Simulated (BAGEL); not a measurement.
# CH4N2Si (SMILES N#C[SiH2]N) at HF/6-311+G(d,p) (density fitting with qzvpp-jkfit)

What is the energy change on altering one bond length of CH4N2Si at HF/6-311+G** (density fitting with qzvpp-jkfit)? 

Program for the calculation: BAGEL 1.2.2.

**1. The system as given**

CH4N2Si: 8 atoms, total charge 0, spin state singlet. SMILES: `N#C[SiH2]N`. The shape is that of a GFN2-xTB optimisation. This is one conformer, not always the lowest.

Bond lengths: N1–C2 1.145 Å, C2–Si3 1.869 Å, Si3–N4 1.716 Å, Si3–H5 1.471 Å, Si3–H6 1.460 Å, N4–H7 1.006 Å, N4–H8 1.008 Å. Angles: N1–C2–Si3 179.0°, C2–Si3–N4 103.3°, C2–Si3–H5 105.8°, C2–Si3–H6 109.4°, N4–Si3–H5 117.6°, N4–Si3–H6 107.6°, Si3–N4–H7 120.1°, Si3–N4–H8 120.3°, H5–Si3–H6 112.6°, H7–N4–H8 110.3°.

**2. A single-point energy at HF/6-311+G(d,p) (density fitting with qzvpp-jkfit)**

calc.json

```json
{ "bagel" : [

{
  "title" : "molecule",
  "basis" : "6-311+gss.json",
  "df_basis" : "qzvpp-jkfit",
  "angstrom" : true,
  "geometry" : [
    { "atom" : "N", "xyz" : [       1.673880,      -0.894910,       2.038860 ] },
    { "atom" : "C", "xyz" : [       1.098810,      -0.333010,       1.223480 ] },
    { "atom" : "Si", "xyz" : [       0.185790,       0.604160,      -0.110620 ] },
    { "atom" : "N", "xyz" : [      -1.059980,      -0.481240,      -0.575490 ] },
    { "atom" : "H", "xyz" : [       1.198110,       0.950600,      -1.119790 ] },
    { "atom" : "H", "xyz" : [      -0.450780,       1.781530,       0.472920 ] },
    { "atom" : "H", "xyz" : [      -1.794110,      -0.173190,      -1.191120 ] },
    { "atom" : "H", "xyz" : [      -0.851720,      -1.453950,      -0.738240 ] }
  ]
},

{ "title" : "hf" },

{ "title" : "print", "file" : "orbitals.molden", "orbitals" : true }

]}
```

The basis set 6-311+G** is read from a file made from the Basis Set Exchange's data (not shown).

Run with:

```
$ BAGEL_NUM_THREADS=1 BAGEL calc.json > calc.out
```

Output:

```text
* using 1 threads per process

  ===============================================================
  ===============================================================

  *** Geometry ***

  { "atom" : "N", "xyz" : [      3.163175,     -1.691135,      3.852887 ] },
  { "atom" : "C", "xyz" : [      2.076450,     -0.629298,      2.312042 ] },
  { "atom" : "Si", "xyz" : [      0.351092,      1.141697,     -0.209042 ] },
  { "atom" : "N", "xyz" : [     -2.003072,     -0.909412,     -1.087518 ] },
  { "atom" : "H", "xyz" : [      2.264100,      1.796374,     -2.116096 ] },
  { "atom" : "H", "xyz" : [     -0.851851,      3.366604,      0.893689 ] },
  { "atom" : "H", "xyz" : [     -3.390377,     -0.327282,     -2.250891 ] },
  { "atom" : "H", "xyz" : [     -1.609518,     -2.747567,     -1.395071 ] },

  Number of auxiliary basis functions:      429

  Since a DF basis is specified, we compute 2- and 3-index integrals:
    o Being stored without compression. Storage requirement is 0.049 GB

  Number of basis functions:      120
  Number of electrons      :       38

    * METHOD: MOLECULE                             0.20

  *** RHF ***

  === Nuclear Repulsion ===
   141.0044350959

      * DIIS with orbital gradients will be used.

  === RHF iteration (6-311+gss.json) ===
      0       -437.67076362          0.03049524           0.06
      1       -437.92155379          0.02162361           0.07
      2       -438.10101514          0.00306285           0.06
      3       -438.10507814          0.00157816           0.06
      4       -438.10624202          0.00023526           0.06
      5       -438.10628059          0.00006760           0.06
      6       -438.10628510          0.00002395           0.06
      7       -438.10628595          0.00000860           0.08
      8       -438.10628607          0.00000499           0.08
      9       -438.10628610          0.00000321           0.07
     10       -438.10628612          0.00000138           0.06
     11       -438.10628612          0.00000051           0.06
     12       -438.10628612          0.00000018           0.06
     13       -438.10628612          0.00000007           0.07
     14       -438.10628612          0.00000002           0.06
     15       -438.10628612          0.00000001           0.06
     16       -438.10628612          0.00000001           0.06
    * SCF iteration converged.

    * Permanent dipole moment:
           (    0.862806,    -0.563496,     1.504838) a.u.

    * METHOD: HF                                   1.30

    * METHOD: PRINT                                0.03

  ===============================================================
```

It took 1.8 s on 1 thread of Arm Neoverse V2, shared host; peak memory 0.14 GiB.

**3. The distorted shape, same level**

input.json

```json
{ "bagel": [

{
  "title": "molecule",
  "basis": "6-311+gss.json",
  "df_basis": "qzvpp-jkfit",
  "angstrom": "true",
  "geometry": [
    { "atom": "N", "xyz": [       1.522041,      -0.946873,       2.190226 ] },
    { "atom": "C", "xyz": [       0.946971,      -0.384973,       1.374846 ] },
    { "atom": "Si", "xyz": [       0.033951,       0.552197,       0.040746 ] },
    { "atom": "N", "xyz": [      -1.211819,      -0.533203,      -0.424124 ] },
    { "atom": "H", "xyz": [       1.198110,       0.950600,      -1.119790 ] },
    { "atom": "H", "xyz": [      -0.602619,       1.729567,       0.624286 ] },
    { "atom": "H", "xyz": [      -1.945949,      -0.225153,      -1.039754 ] },
    { "atom": "H", "xyz": [      -1.003559,      -1.505913,      -0.586874 ] }
  ]
},

{
  "title": "hf"
},

{
  "title": "print",
  "file": "orbitals.molden",
  "orbitals": "true"
}

]}
```

The basis set 6-311+G** is read from a file made from the Basis Set Exchange's data (not shown).

Run with:

```
$ BAGEL_NUM_THREADS=1 BAGEL input.json > input.out
```

Output:

```text
* using 1 threads per process

  ===============================================================
  ===============================================================

  *** Geometry ***

  { "atom" : "N", "xyz" : [      2.876241,     -1.789331,      4.138927 ] },
  { "atom" : "C", "xyz" : [      1.789516,     -0.727494,      2.598082 ] },
  { "atom" : "Si", "xyz" : [      0.064158,      1.043501,      0.076999 ] },
  { "atom" : "N", "xyz" : [     -2.290006,     -1.007608,     -0.801478 ] },
  { "atom" : "H", "xyz" : [      2.264100,      1.796374,     -2.116096 ] },
  { "atom" : "H", "xyz" : [     -1.138785,      3.268408,      1.179730 ] },
  { "atom" : "H", "xyz" : [     -3.677311,     -0.425478,     -1.964850 ] },
  { "atom" : "H", "xyz" : [     -1.896452,     -2.845763,     -1.109031 ] },

  Number of auxiliary basis functions:      429

  Since a DF basis is specified, we compute 2- and 3-index integrals:
    o Being stored without compression. Storage requirement is 0.049 GB

  Number of basis functions:      120
  Number of electrons      :       38

    * METHOD: MOLECULE                             0.20

  *** RHF ***

  === Nuclear Repulsion ===
   140.1231346545

      * DIIS with orbital gradients will be used.

  === RHF iteration (6-311+gss.json) ===
      0       -437.64639410          0.03068730           0.06
      1       -437.90139418          0.02195022           0.06
      2       -438.08754120          0.00308284           0.06
      3       -438.09175013          0.00160539           0.06
      4       -438.09296911          0.00024706           0.06
      5       -438.09301136          0.00006962           0.06
      6       -438.09301624          0.00002456           0.06
      7       -438.09301716          0.00000867           0.06
      8       -438.09301727          0.00000494           0.06
      9       -438.09301731          0.00000317           0.08
     10       -438.09301733          0.00000137           0.06
     11       -438.09301733          0.00000053           0.06
     12       -438.09301733          0.00000020           0.06
     13       -438.09301733          0.00000007           0.06
     14       -438.09301733          0.00000003           0.06
     15       -438.09301733          0.00000001           0.06
     16       -438.09301733          0.00000001           0.06
    * SCF iteration converged.

    * Permanent dipole moment:
           (    0.963028,    -0.511786,     1.399231) a.u.

    * METHOD: HF                                   1.21

    * METHOD: PRINT                                0.03

  ===============================================================
```

It took 1.7 s on 1 thread of Arm Neoverse V2, shared host; peak memory 0.14 GiB.

**4. What came out**

Level: HF/6-311+G** (density fitting with qzvpp-jkfit).

| quantity | value |
| --- | --- |
| first shape: total energy | -438.10629 Eh |
| first shape: dipole moment | 4.64 D |
| first shape: HOMO energy | -11.68 eV |
| first shape: LUMO energy | 1.17 eV |
| first shape: HOMO–LUMO gap | 12.85 eV |
| distorted shape: total energy | -438.09302 Eh |
| distorted shape: dipole moment | 4.51 D |
| distorted shape: HOMO energy | -11.53 eV |
| distorted shape: LUMO energy | 1.17 eV |
| distorted shape: HOMO–LUMO gap | 12.70 eV |
| energy change with the Si3–H5 bond stretched from 1.471 to 1.691 Å | 0.361 eV |

What this shows: With the Si3–H5 bond stretched from 1.471 to 1.691 Å the energy rises by 0.36 eV (8.3 kcal/mol). The first shape isn't relaxed at this level, so the change isn't measured from a minimum.
